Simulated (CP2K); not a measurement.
# GFN1-xTB run of CH3Cl2Pb− (SMILES [CH3][Pb-]([Cl])[Cl])

What is the vertical ionisation energy of CH3Cl2Pb− at GFN1-xTB? 

Program for the calculation: CP2K 2026.2.

## (1) The system as given

CH3Cl2Pb−: 7 atoms, total charge -1, spin state singlet. SMILES: `[CH3][Pb-]([Cl])[Cl]`. Geometry: a GFN2-xTB relaxation, a rough one for these elements and not checked as a minimum.

Bond lengths: C1–Pb2 2.401 Å, Pb2–Cl3 2.608 Å, Pb2–Cl4 2.609 Å, C1–H5 1.091 Å, C1–H6 1.085 Å, C1–H7 1.085 Å. Angles: C1–Pb2–Cl3 96.4°, C1–Pb2–Cl4 96.3°, Cl3–Pb2–Cl4 107.3°, Pb2–C1–H5 109.8°, Pb2–C1–H6 112.2°, Pb2–C1–H7 112.6°, H5–C1–H6 107.4°, H5–C1–H7 107.3°, H6–C1–H7 107.3°.

## (2) The energy at GFN1-xTB

The input, run.inp:

```
&GLOBAL
    PROJECT run
    RUN_TYPE ENERGY
    PRINT_LEVEL MEDIUM
&END GLOBAL

&FORCE_EVAL
    METHOD QUICKSTEP
    &DFT
        CHARGE -1
        MULTIPLICITY 1
        ! Quickstep
        &QS
            METHOD XTB
            EPS_DEFAULT 1.0E-10
            &XTB
                GFN_TYPE 1
                CHECK_ATOMIC_CHARGES F
            &END XTB
        &END QS
        ! cluster boundary conditions
        &POISSON
            PERIODIC NONE
            POISSON_SOLVER ANALYTIC
        &END POISSON
        ! self-consistent field
        &SCF
            SCF_GUESS ATOMIC
            EPS_SCF 1.0E-06
            MAX_SCF 30
            &OT ON
                MINIMIZER DIIS
                PRECONDITIONER FULL_ALL
            &END OT
            &OUTER_SCF
                EPS_SCF 1.0E-06
                MAX_SCF 5
            &END OUTER_SCF
        &END SCF
        ! extra output
        &PRINT
            &MOMENTS
                PERIODIC F
                REFERENCE COM
                MAX_MOMENT 1
            &END MOMENTS
            &MO_CUBES
                NLUMO 3
                NHOMO -1
                WRITE_CUBE F
            &END MO_CUBES
            &HIRSHFELD OFF
            &END HIRSHFELD
        &END PRINT
    &END DFT
    ! atoms, cell and kinds
    &SUBSYS
        &CELL
            ABC [angstrom] 19.8 20.2 17.7
            PERIODIC NONE
        &END CELL
        &COORD
            C     -1.033460    -0.001700    -0.010310
            Pb     1.161720     0.001720    -0.982990
            Cl     2.046150    -2.096670     0.289000
            Cl     2.035410     2.105320     0.288230
            H     -1.782520    -0.144760    -0.789970
            H     -1.261030     0.933400     0.491200
            H     -1.166290    -0.797300     0.714840
        &END COORD
        &TOPOLOGY
            &CENTER_COORDINATES
            &END CENTER_COORDINATES
        &END TOPOLOGY
    &END SUBSYS
&END FORCE_EVAL
```

Launch:

```
$ OMP_NUM_THREADS=4 cp2k.psmp -i run.inp > run.out 2>&1
```

Log:

```text
CP2K| version string:                                       CP2K version 2026.2
[...]
 GLOBAL| Method name                                                        CP2K
[...]
 GLOBAL| Run type                                                         ENERGY
[...]
                             - Atoms:                                          7
[...]
                             - Spherical basis functions:                     32
[...]
 Number of electrons:                                                         26
[...]
     1 OT DIIS     0.15E+00    0.0     0.13831195       -14.1135458943 -1.41E+01
[...]
     7 OT DIIS     0.15E+00    0.0     0.00000047       -14.2296998865 -3.69E-10
  *** SCF run converged in     7 steps ***
[...]
 TB_DIPOLE| Moment [Debye]         -1.97867645      -0.00646369      -7.58061785
 TB_DIPOLE| Derivative [a.u.]       0.00000000       0.00000000       0.00000000
[...]
 ENERGY| Total FORCE_EVAL ( QS ) energy [hartree]            -14.229699886494579
[...]
```

Wall time 2.3 s (4 threads of Intel Xeon Platinum 8259CL at 2.50GHz (Skylake/Cascade Lake), shared host); peak memory 0.2 GiB.

## (3) Doublet neutral CH3Cl2Pb, same level

The input, molecule.inp:

```
&GLOBAL
  PROJECT_NAME molecule
  RUN_TYPE ENERGY
  PRINT_LEVEL MEDIUM
&END

&FORCE_EVAL
  METHOD Quickstep
  &DFT
    MULTIPLICITY 2
    UKS T
    &QS
      METHOD XTB
      EPS_DEFAULT 1.0E-10
      &XTB
        GFN_TYPE 1
        CHECK_ATOMIC_CHARGES F
      &END
    &END
    &POISSON
      PERIODIC NONE
      POISSON_SOLVER ANALYTIC
    &END
    &SCF
      SCF_GUESS ATOMIC
      EPS_SCF 1.0E-06
      MAX_SCF 30
      &OT
        MINIMIZER DIIS
        PRECONDITIONER FULL_ALL
      &END
      &OUTER_SCF
        EPS_SCF 1.0E-06
        MAX_SCF 5
      &END
    &END
    &PRINT
      &MOMENTS
        PERIODIC F
        REFERENCE COM
        MAX_MOMENT 1
      &END
      &MO_CUBES
        NLUMO 3
        NHOMO -1
        WRITE_CUBE F
      &END
      &HIRSHFELD OFF
      &END
    &END
  &END
  &SUBSYS
    &CELL
      ABC 19.8 20.2 17.7
      PERIODIC NONE
    &END
    &COORD
      C     -1.033460    -0.001700    -0.010310
      Pb     1.161720     0.001720    -0.982990
      Cl     2.046150    -2.096670     0.289000
      Cl     2.035410     2.105320     0.288230
      H     -1.782520    -0.144760    -0.789970
      H     -1.261030     0.933400     0.491200
      H     -1.166290    -0.797300     0.714840
    &END
    &TOPOLOGY
      &CENTER_COORDINATES
      &END
    &END
  &END
&END
```

Launch:

```
$ OMP_NUM_THREADS=4 cp2k.psmp molecule.inp > molecule.out
```

Log:

```text
CP2K| version string:                                       CP2K version 2026.2
[...]
 GLOBAL| Method name                                                        CP2K
[...]
 GLOBAL| Run type                                                         ENERGY
[...]
                             - Atoms:                                          7
[...]
                             - Spherical basis functions:                     32
[...]
 Number of electrons:                                                         13
[...]
     1 OT DIIS     0.15E+00    0.1     0.10326538       -13.6620257998 -1.37E+01
[...]
    28 OT DIIS     0.15E+00    0.0     0.00000082       -13.8944861428 -2.41E-10
  *** SCF run converged in    28 steps ***
[...]
 TB_DIPOLE| Moment [Debye]         -3.41290813      -0.00700965      -4.19796620
 TB_DIPOLE| Derivative [a.u.]       0.00000000       0.00000000       0.00000000
[...]
 ENERGY| Total FORCE_EVAL ( QS ) energy [hartree]            -13.894486142752188
[...]
```

Wall time 2.6 s (4 threads of Intel Xeon Platinum 8259CL at 2.50GHz (Skylake/Cascade Lake), shared host); peak memory 0.2 GiB.

## (4) Outcome

Level: GFN1-xTB.

| quantity | value |
| --- | --- |
| singlet CH3Cl2Pb−: total energy | -14.22970 Eh |
| singlet CH3Cl2Pb−: HOMO energy | -6.40 eV |
| singlet CH3Cl2Pb−: dispersion energy | -7.03 kJ/mol |
| doublet neutral CH3Cl2Pb: total energy | -13.89449 Eh |
| doublet neutral CH3Cl2Pb: dipole moment (from atomic charges alone) | 5.41 D |
| doublet neutral CH3Cl2Pb: HOMO energy (highest over α and β) | -11.59 eV |
| doublet neutral CH3Cl2Pb: dispersion energy | -7.03 kJ/mol |
| vertical detachment energy (to the doublet neutral) | 9.122 eV |

What this shows: Removing an electron at fixed nuclei costs 9.12 eV (880 kJ/mol). xTB total energies overstate such differences by several eV unless an empirical shift is taken off; none is applied here. The dipole (doublet neutral CH3Cl2Pb) comes from point charges on the atoms alone, without atomic dipoles, so it is partial.
